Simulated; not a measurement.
# (110) slab of diamond Si, 17.3 Å thick as cut, ended by F, part 2 of 2

unnamed code, PAW. Earlier steps stand in the parts before.

### Step 3. HSE06 on the final geometry

The input, in.yaml:

```yaml
crystal:
  lattice:
    - [2.716395, -2.716395, 0.000000]
    - [0.000000, 0.000000, 5.432790]
    - [-23.183931, -23.183931, 0.000000]
  atoms:
    - { symbol: Si, position: [0.000478, 0.000417, 0.704878] }
    - { symbol: Si, position: [0.000461, 0.999637, 0.470808] }
    - { symbol: Si, position: [0.000344, 0.997575, 0.236648] }
    - { symbol: Si, position: [0.000700, 0.250598, 0.646419] }
    - { symbol: Si, position: [0.000995, 0.249645, 0.412243] }
    - { symbol: Si, position: [0.000487, 0.999844, 0.587937] }
    - { symbol: Si, position: [0.000338, 0.998893, 0.353762] }
    - { symbol: Si, position: [0.000401, 0.251978, 0.763521] }
    - { symbol: Si, position: [0.000765, 0.249851, 0.529372] }
    - { symbol: Si, position: [0.000985, 0.249023, 0.295301] }
    - { symbol: Si, position: [0.500693, 0.499301, 0.646374] }
    - { symbol: Si, position: [0.500981, 0.499515, 0.412256] }
    - { symbol: Si, position: [0.500490, 0.749968, 0.587904] }
    - { symbol: Si, position: [0.500353, 0.750191, 0.353788] }
    - { symbol: Si, position: [0.500407, 0.498308, 0.763466] }
    - { symbol: Si, position: [0.500767, 0.499734, 0.529362] }
    - { symbol: Si, position: [0.500932, 0.499895, 0.295355] }
    - { symbol: Si, position: [0.500477, 0.749525, 0.704815] }
    - { symbol: Si, position: [0.500463, 0.749757, 0.470798] }
    - { symbol: Si, position: [0.500390, 0.751295, 0.236720] }
    - { symbol: F, position: [0.000648, 0.166980, 0.196313] }
    - { symbol: F, position: [0.000511, 0.082421, 0.803836] }
    - { symbol: F, position: [0.500470, 0.668667, 0.803705] }
    - { symbol: F, position: [0.500564, 0.581095, 0.196464] }
kpoints:
  mp_grid: { grid: [4, 3, 1] }
hamiltonian:
  xc: hse06
scf:
  occupations: { method: fermi_dirac, width: 0.01 }
output:
  forces: true
  eigenvalues: true
  populations: true
  eigenstates: { kpoints: [[0, 0, 0]], e_range: [-4.0, 4.0], localisation: true }
```

Log:

```text
Pseudopotentials: kind: paw
Functional definition: HSE06
  parameter a = 0.25
  parameter omega = 0.11/bohr
  exchange = pbe_x - a*pbe_x_sr(omega) + a*exact_x_sr(omega)
  correlation = pbe_c
Crystal: 24 atoms, lattice volume = 684.279 Å³
Basis set: ecut = 420 eV, 13375 PW (Γ), exchange–correlation on 54×80×450 points (8 copies of the dense FFT grid, shifted against one another)
Bands: 78, of which v1, the nominal top of the filled ones, is band 54 counted from 1 (53 counted from 0)
Symmetry: 1 space group operations
Space group: P1 (ITA 1), of the structure as read, at distance tolerance 8.8e-5 Å
k-points: 7 of 12 (time reversal used)
Non-local potential: Si, projectors of the file, l = 0: 2, l = 1: 2, l = 2: 2
Non-local potential: F, projectors of the file, l = 0: 2, l = 1: 2, l = 2: 1
PAW form: soft (Blöchl's): semilocal exchange-correlation on the pseudo side does not see the compensation charge
PAW frozen core: Si, regenerated for the run's functional, and the local potential with it (the file was generated under x = pbe(κ = 0.804, μ = 0.2195149727645171), c = pbe(β = 0.06672455060314922))
PAW frozen core: F, regenerated for the run's functional, and the local potential with it (the file was generated under x = pbe(κ = 0.804, μ = 0.2195149727645171), c = pbe(β = 0.06672455060314922))
PAW one-centre angular grid: Si, 110 points (default); XC on 64 Gauss nodes
PAW one-centre angular grid: F, 110 points (default); XC on 64 Gauss nodes
Initial density: superposition of atomic densities (neutral atoms: chi_scale 0, normalization atom), corrected by the library's trained network
Initial wavefunctions: pseudopotential atomic-orbital guess
Functional: x = pbe(κ = 0.804, μ = 0.2195149727645171), c = pbe(β = 0.06672455060314922), warm-up for x = pbe(κ = 0.804, μ = 0.2195149727645171) + 0.25 (exact − pbe) at short range (hse, ω = 0.20786987370883472 Å⁻¹), c = pbe(β = 0.06672455060314922); HSE06 as pw.x's `hse` composes it (authors' and Libxc's form: `xc: wpbeh`)
SCF iter   1: F=—  HF=-15951.898373 eV  |F-HF|=—  |Δ(HF+E_count)|=         —  Δρ=2.01e-3  dr2=7.67e-2  ethr=1.77e-3  ⟨swp⟩=11.9  Hψ=3231  notcnv=0
preconditioner: auto → none  [insulator: Δε(μ)=0.768 eV  Ē_g=8.374 eV  σ=0.010 eV  W_gap=1.00  n_scr=84 (ndim 8)  ℏωp=14.2 eV  f_vac=0.330  D(μ)=0.00/eV (n_scr^D=0)]
SCF iter   2: F=—  HF=-15951.926277 eV  |F-HF|=—  |Δ(HF+E_count)|=   2.79e-2  Δρ=2.81e-3  dr2=2.27e-1  ethr=7.10e-5  ⟨swp⟩=9.1  Hψ=2052  notcnv=0  defer=1
SCF iter   3: F=—  HF=-15951.907565 eV  |F-HF|=—  |Δ(HF+E_count)|=   1.87e-2  Δρ=9.65e-4  dr2=1.16e-1  ethr=7.10e-5  ⟨swp⟩=7.1  Hψ=1750  notcnv=0
SCF iter   4: F=—  HF=-15951.897919 eV  |F-HF|=—  |Δ(HF+E_count)|=   9.65e-3  Δρ=5.78e-4  dr2=1.06e-2  ethr=7.10e-5  ⟨swp⟩=6.1  Hψ=1426  notcnv=0  defer=12
SCF iter   5: F=—  HF=-15951.897729 eV  |F-HF|=—  |Δ(HF+E_count)|=   1.89e-4  Δρ=3.47e-4  dr2=1.39e-3  ethr=9.80e-6  ⟨swp⟩=6.4  Hψ=1499  notcnv=0  defer=1
SCF iter   6: F=—  HF=-15951.898151 eV  |F-HF|=—  |Δ(HF+E_count)|=   4.21e-4  Δρ=1.64e-4  dr2=1.65e-4  ethr=1.29e-6  ⟨swp⟩=4.0  Hψ=1047  notcnv=0  defer=1
iter 7 solved again at ethr=1.51e-8 eV; its pass at ethr=1.52e-7 eV (dr2=1.63e-5 eV) is discarded
SCF iter   7: F=-15951.898464 eV  HF=-15951.898429 eV  |F-HF|=3.48e-5  |Δ(HF+E_count)|=   2.78e-4  Δρ=4.81e-5  dr2=1.67e-5  ethr=1.51e-8  ⟨swp⟩=3.0  Hψ=2254  notcnv=0
SCF 1 stopped early in 7 iterations: F = -15951.898464 eV  dr2 = 1.67e-5
Initial density: handed on by an earlier stage of this run
Initial wavefunctions: those handed on with the density
Functional: x = pbe(κ = 0.804, μ = 0.2195149727645171) + 0.25 (exact − pbe) at short range (hse, ω = 0.20786987370883472 Å⁻¹), c = pbe(β = 0.06672455060314922); HSE06 as pw.x's `hse` composes it (authors' and Libxc's form: `xc: wpbeh`)
Exchange kernel: α = 0.2500, screened, ω = 0.2079 Å⁻¹, Wigner–Seitz truncation, v(0) = 1037.9456 eV·Å³, q-mesh 4×3×1, nearest image of the exchange supercell L = 15.37 Å, pair-density grid 20×27×160, without the augmentation charges, whose exchange is taken in its separable form by FFT convolution over the k-point mesh (sized by the pseudopotential files, 25×40×225 at the most), smooth part of the [...]
Frozen-core exchange: fock
SCF iter   1: F=—  HF=-15960.878914 eV  |F-HF|=—  |Δ(HF+E_count)|=         —  Δρ=4.07e-3  dr2=1.59e-1  ethr=1.54e-7  ⟨swp⟩=11.4  Hψ=3533  notcnv=0
preconditioner: auto → none  [insulator: Δε(μ)=1.345 eV  Ē_g=9.856 eV  σ=0.010 eV  W_gap=1.00  n_scr=84 (ndim 8)  ℏωp=14.2 eV  f_vac=0.330  D(μ)=0.00/eV (n_scr^D=0)]
SCF iter   2: F=—  HF=-15960.843700 eV  |F-HF|=—  |Δ(HF+E_count)|=   3.52e-2  Δρ=2.26e-3  dr2=1.09e-1  ethr=1.54e-7  ⟨swp⟩=5.6  Hψ=2515  notcnv=0
SCF iter   3: F=—  HF=-15960.837944 eV  |F-HF|=—  |Δ(HF+E_count)|=   5.76e-3  Δρ=1.22e-3  dr2=8.89e-2  ethr=1.54e-7  ⟨swp⟩=5.7  Hψ=2426  notcnv=0  defer=2
SCF iter   4: F=—  HF=-15960.829143 eV  |F-HF|=—  |Δ(HF+E_count)|=   8.80e-3  Δρ=6.88e-4  dr2=1.33e-2  ethr=1.54e-7  ⟨swp⟩=5.0  Hψ=2039  notcnv=0
SCF iter   5: F=—  HF=-15960.871549 eV  |F-HF|=—  |Δ(HF+E_count)|=   4.24e-2  Δρ=7.15e-4  dr2=4.93e-3  ethr=1.54e-7  ⟨swp⟩=5.0  Hψ=2344  notcnv=0
SCF iter   6: F=—  HF=-15960.870478 eV  |F-HF|=—  |Δ(HF+E_count)|=   1.07e-3  Δρ=2.74e-4  dr2=1.12e-3  ethr=1.54e-7  ⟨swp⟩=4.0  Hψ=1500  notcnv=0
SCF iter   7: F=—  HF=-15960.870268 eV  |F-HF|=—  |Δ(HF+E_count)|=   2.10e-4  Δρ=6.15e-5  dr2=1.61e-4  ethr=1.54e-7  ⟨swp⟩=4.3  Hψ=1363  notcnv=0
SCF iter   8: F=—  HF=-15960.871417 eV  |F-HF|=—  |Δ(HF+E_count)|=   1.15e-3  Δρ=9.95e-5  dr2=2.00e-4  ethr=2.09e-8  ⟨swp⟩=4.7  Hψ=1866  notcnv=0
SCF iter   9: F=—  HF=-15960.871379 eV  |F-HF|=—  |Δ(HF+E_count)|=   3.79e-5  Δρ=2.01e-5  dr2=2.65e-5  ethr=2.09e-8  ⟨swp⟩=4.0  Hψ=1235  notcnv=0
SCF iter  10: F=-15960.871369 eV  HF=-15960.871375 eV  |F-HF|=6.23e-6  |Δ(HF+E_count)|=   3.31e-6  Δρ=1.31e-5  dr2=9.82e-6  ethr=2.09e-8  ⟨swp⟩=3.0  Hψ=948  notcnv=0
SCF 2 stopped early in 10 iterations: F = -15960.871369 eV  dr2 = 9.82e-6
  Residual-converged pass: ⟨swp⟩=5.0  Hψ=1662  notcnv=0  max |occ|·‖R‖ = 6.3e-6 eV (tolerance 6.7e-6 eV)  dr2=9.88e-6  dr2_onsite=7.25e-8  max |Δocc| = 0.0e0
hybrid outer 1: dexx = +5.047e-2 eV, tail = 4.74e-5 eV
SCF iter   1: F=—  HF=-15960.871169 eV  |F-HF|=—  |Δ(HF+E_count)|=         —  Δρ=2.04e-5  dr2=4.67e-6  ethr=2.20e-7  ⟨swp⟩=6.6  Hψ=1451  notcnv=0
preconditioner: auto → none  [insulator: Δε(μ)=1.382 eV  Ē_g=9.789 eV  σ=0.010 eV  W_gap=1.00  n_scr=84 (ndim 8)  ℏωp=14.2 eV  f_vac=0.332  D(μ)=0.00/eV (n_scr^D=0)]
SCF iter   2: F=—  HF=-15960.871169 eV  |F-HF|=—  |Δ(HF+E_count)|=   1.31e-7  Δρ=1.02e-5  dr2=3.47e-6  ethr=3.80e-9  ⟨swp⟩=3.4  Hψ=1138  notcnv=0
SCF iter   3: F=—  HF=-15960.871169 eV  |F-HF|=—  |Δ(HF+E_count)|=   4.37e-7  Δρ=7.53e-6  dr2=3.12e-7  ethr=2.69e-9  ⟨swp⟩=2.3  Hψ=932  notcnv=0
SCF iter   4: F=—  HF=-15960.871170 eV  |F-HF|=—  |Δ(HF+E_count)|=   7.37e-7  Δρ=4.86e-6  dr2=1.77e-7  ethr=2.00e-10  ⟨swp⟩=4.6  Hψ=1596  notcnv=0
SCF iter   5: F=—  HF=-15960.871170 eV  |F-HF|=—  |Δ(HF+E_count)|=   3.25e-8  Δρ=1.83e-6  dr2=2.82e-8  ethr=1.57e-10  ⟨swp⟩=3.0  Hψ=971  notcnv=0
SCF iter   6: F=—  HF=-15960.871170 eV  |F-HF|=—  |Δ(HF+E_count)|=   2.23e-9  Δρ=7.01e-7  dr2=1.56e-8  ethr=1.90e-11  ⟨swp⟩=3.0  Hψ=1282  notcnv=0
SCF iter   7: F=-15960.871169 eV  HF=-15960.871170 eV  |F-HF|=9.87e-9  |Δ(HF+E_count)|=  6.48e-10  Δρ=3.85e-7  dr2=1.16e-8  ethr=1.30e-11  ⟨swp⟩=3.0  Hψ=959  notcnv=0
SCF 3 converged in 7 iterations: F = -15960.871169 eV  dr2 = 1.16e-8
  Residual-converged pass: ⟨swp⟩=3.1  Hψ=1206  notcnv=0  max |occ|·‖R‖ = 1.5e-6 eV (tolerance 1.5e-6 eV)  dr2=1.19e-8  dr2_onsite=5.11e-11  max |Δocc| = 0.0e0
[... from here the SCF cycle lines were not kept, up to the last twenty ...]
hybrid outer 2: dexx = +8.241e-7 eV, tail = 3.47e-8 eV, Δε = 2.04e-3 eV (about 6.55e-5 eV left of the loop's levels), ΔF = 9.60e-3 eV/Å (tail 1.04e-3)
SCF iter   1: F=—  HF=-15960.871170 eV  |F-HF|=—  |Δ(HF+E_count)|=         —  Δρ=9.33e-7  dr2=1.31e-8  ethr=1.61e-10  ⟨swp⟩=9.6  Hψ=1695  notcnv=0
SCF iter   2: F=—  HF=-15960.871170 eV  |F-HF|=—  |Δ(HF+E_count)|=  7.24e-10  Δρ=5.21e-7  dr2=2.08e-8  ethr=1.20e-11  ⟨swp⟩=3.1  Hψ=988  notcnv=0
SCF iter   3: F=-15960.871170 eV  HF=-15960.871170 eV  |F-HF|=3.33e-10  |Δ(HF+E_count)|=   2.69e-9  Δρ=2.17e-7  dr2=4.39e-10  ethr=1.20e-11  ⟨swp⟩=2.6  Hψ=938  notcnv=0
SCF 4 converged in 3 iterations: F = -15960.871170 eV  dr2 = 4.39e-10
  Residual-converged pass: ⟨swp⟩=3.4  Hψ=1213  notcnv=0  max |occ|·‖R‖ = 1.1e-6 eV (tolerance 1.1e-6 eV)  dr2=4.95e-10  dr2_onsite=8.38e-12  max |Δocc| = 0.0e0
hybrid outer 3: dexx = +8.133e-10 eV, tail = 9.03e-10 eV, Δε = 8.02e-5 eV (about 1.50e-5 eV left of the loop's levels), ΔF = 2.24e-4 eV/Å (tail 1.58e-4)
NSCF: frozen V_eff on 1 k-points
hybrid SCF converged: 3 outer / 20 inner (+7 warm-up), last move |dexx| = 8.13e-10 eV, tail = 9.03e-10 eV
Stability not checked: this state was not tested for a lower state beside it, because the functional holds exact exchange (a hybrid, or Hartree-Fock), whose exchange loop this test does not read (fock_operator; see scf.lower_state_search)
Free energy (F): -15960.871170 eV
Harris-Foulkes:  -15960.871170 eV  (|F-HF|=3.33e-10)
Internal energy: -15960.871170 eV  (E = F + TS)
E sigma→0 (E₀):  -15960.871170 eV
Fermi energy:    1.744116 eV
--- Per-component energies (eV) ---
  E_band       = -688.462587
  E_kinetic    = 1649.455300
  E_local      = -23805.380780  (includes V_loc(G=0)·N_el)
  E_nonlocal   = 791.886656
  E_hartree    = 11237.361855
  E_xc         = -1155.034522
  E_vxc        = -1088.122581  (∫ρ·V_xc dr)
  E_exx        = -218.708381  (= α·E_x^exact, valence–valence)
  E_paw        = -11115.429588  (= ΣΔE_a)
  E_vpaw       = -273.617410  (= ΣTr[D̂ρ^β])
  E_aug_tail   = 0.008351  (compensation charges beyond the density's cutoff)
  E_ewald      = 6656.273055
  E_core_change = -1.303118  (= ΣΔE_core)
  E_smearing   = -0.000000  (= −TS)
  E_closure    = 0.000003  (closes the sum)
  Σ components = -15960.871170   (vs F -15960.871170, Δ=0.00e0)
--- Forces (eV/Å), atoms counted from 1 ---
  atom   1  Si    -0.00748001    -0.00789228    -0.03621893
  atom   2  Si    -0.00100979    -0.00361459    -0.01175365
  atom   3  Si     0.24426172     0.23639615     0.16289988
  atom   4  Si     0.00171725     0.00377808    -0.00342506
  atom   5  Si     0.00246577     0.00743147     0.01568286
  atom   6  Si    -0.00358486    -0.00520148    -0.01543416
  atom   7  Si     0.00048976    -0.00476333     0.00170399
  atom   8  Si    -0.23940103    -0.24137092    -0.16239507
  atom   9  Si     0.00225758     0.00374310     0.01178197
  atom  10  Si     0.00531711     0.01311034     0.03924757
  atom  11  Si    -0.00067068     0.00040806     0.00102318
  atom  12  Si     0.00241002     0.00515162    -0.01394802
  atom  13  Si    -0.00423054    -0.00538718     0.01471714
  atom  14  Si     0.00067161    -0.00185616    -0.00200303
  atom  15  Si    -0.24711439    -0.24749153     0.16644320
  atom  16  Si     0.00069826     0.00237583    -0.01179758
  atom  17  Si     0.00970114     0.00917370    -0.03647385
  atom  18  Si    -0.00912716    -0.00986181     0.04019718
  atom  19  Si    -0.00104633    -0.00322812     0.01139782
  atom  20  Si     0.24696736     0.24881626    -0.16877429
  atom  21  F     -0.24193944    -0.23987817    -0.20188496
  atom  22  F      0.23791966     0.23880242     0.20206909
  atom  23  F      0.24198226     0.24232652    -0.21009483
  atom  24  F     -0.24123492    -0.24095658     0.20703396
  max |Σ_I F_I| component: 2.03e-5 eV/Å
--- Band table (eV; the first three rows and the last of 7) ---
  k-point 0: bands = [... 42 lower levels ..., "-0.9205", "-0.8348", "-0.7458", "-0.4095", "-0.0006", "0.0875", "0.4482", "0.5221", "0.7327", "0.8379", "1.0097", "1.0531", "2.4350", "2.6641", "2.8336", "3.0307", "3.4882", "3.5277", "3.9600", "3.9993", "4.4406", "4.4748", "4.5860", "4.7253", ... 12 higher levels ...]
  k-point 1: bands = [... 42 lower levels ..., "-0.9873", "-0.6129", "-0.4067", "-0.2791", "-0.1961", "-0.1096", "-0.0900", "-0.0804", "0.0378", "0.1099", "0.3215", "0.3272", "2.6312", "3.0566", "3.4123", "3.4354", "3.6532", "3.6716", "3.7489", "3.8390", "4.0439", "4.1779", "4.1876", "4.5889", ... 12 higher levels ...]
  k-point 2: bands = [... 42 lower levels ..., "-1.8773", "-1.7060", "-1.6795", "-1.6722", "-1.4105", "-1.3273", "-0.9868", "-0.8640", "-0.6759", "-0.6272", "-0.4538", "0.3219", "2.7846", "2.8626", "3.0258", "3.5578", "3.6652", "3.7577", "4.4452", "4.4530", "4.5694", "4.8247", "5.0214", "5.0336", ... 12 higher levels ...]
  k-point 6: bands = [... 42 lower levels ..., "-2.2013", "-2.2004", "-1.4295", "-1.4293", "-1.3765", "-1.3760", "-0.9369", "-0.9357", "-0.7562", "-0.7554", "-0.4343", "-0.4330", "3.6446", "3.6461", "3.6806", "3.6819", "3.9275", "3.9292", "3.9916", "3.9926", "4.4519", "4.4528", "4.8599", "4.8605", ... 12 higher levels ...]
--- Löwdin populations: 24 sites ---
  site symbol       q [e]
     0     Si      4.0119
     1     Si      3.9611
     2     Si      3.3461
     3     Si      3.9603
     4     Si      3.9599
     5     Si      3.9599
     6     Si      3.9603
     7     Si      3.3462
     8     Si      3.9612
     9     Si      4.0119
    10     Si      3.9604
    11     Si      3.9599
    12     Si      3.9599
    13     Si      3.9604
    14     Si      3.3467
    15     Si      3.9612
    16     Si      4.0118
    17     Si      4.0118
    18     Si      3.9612
    19     Si      3.3468
    20      F      7.4622
    21      F      7.4622
    22      F      7.4624
    23      F      7.4625
  spilling = 0.011034 (of n_electrons = 108.000000)
```

Wall time 5.4 min (7 threads, shared host); peak memory 12 GiB.

Top filled level 1.053 eV, lowest empty level 2.435 eV: 1.38 eV apart at a 4×3×1 mesh.

On these atoms HSE06 leaves forces up to 0.40 eV/Å (on F23), as they were relaxed at another level of theory (and may have been on other k points).

Planar mean of the electrostatic potential energy along c, from the vacuum level:

z (Å), v (eV) and a bar:
```
     0.00       0.00 ##############################
     0.58       0.00 ##############################
     1.17       0.00 ##############################
     1.60       0.00 ##############################
     2.19       0.00 ##############################
     2.77       0.00 ##############################
     3.35       0.00 ##############################
     3.93       0.00 ##############################
     4.37       0.00 ##############################
     4.95      -0.04 ##############################
     5.54      -0.39 #############################
     6.12      -5.24 ####################
     6.70      -8.11 ###############
     7.14      -8.90 #############
     7.72     -15.58 
     8.31     -10.62 ##########
     8.89      -7.78 ###############
     9.47     -14.81 ##
     9.91     -14.66 ##
    10.49      -7.66 ###############
    11.07     -10.91 #########
    11.66     -15.63 
    12.24      -9.30 ############
    12.68      -7.52 ################
    13.26     -14.38 ###
    13.84     -13.60 ####
    14.43      -7.28 ################
    15.01     -12.30 #######
    15.45     -15.72 
    16.03      -9.95 ###########
    16.61      -8.16 ##############
    17.19     -15.17 #
    17.63     -14.18 ###
    18.22      -7.42 ################
    18.80     -11.58 ########
    19.38     -15.49 
    19.96      -8.75 #############
    20.40      -7.78 ###############
    20.98     -14.80 ##
    21.57     -13.01 #####
    22.15      -7.23 ################
    22.73     -12.96 #####
    23.17     -15.65 
    23.75      -9.31 ############
    24.34      -8.65 #############
    24.92     -15.38 #
    25.50     -11.19 #########
    25.94      -7.89 ###############
    26.52      -6.73 #################
    27.10      -0.67 #############################
    27.69      -0.06 ##############################
    28.27       0.00 ##############################
    28.71       0.00 ##############################
    29.29       0.00 ##############################
    29.87       0.00 ##############################
    30.46       0.00 ##############################
    31.04       0.00 ##############################
    31.48       0.00 ##############################
    32.06       0.00 ##############################
    32.64       0.00 ##############################
```

The top filled level lies 6.98 eV and the lowest empty level 5.60 eV below the vacuum level.

### Step 4. Summary of results

The summary covers parts 1 to 2.

| level | time | k points | top filled to lowest empty (eV) | top filled below vacuum (eV) |
| --- | --- | --- | --- | --- |
| PBEsol, relaxation | 61 s (7 CPU threads) | 6×4×1 | 0.64 | 6.36 |
| HSE06 | 5.4 min (7 CPU threads) | 4×3×1 | 1.38 | 6.98 |

```
     quantity                             value
   relaxation  5 recorded steps, 0.23 eV gained
largest shift                      0.07 Å (F22)
   mean bonds         F–Si 1.611, Si–Si 2.351 Å
```

**Reading.** The relaxation lowers the energy by 0.23 eV; the largest shift is 0.07 Å (F22). Rows on different k points differ by sampling as well as by level.
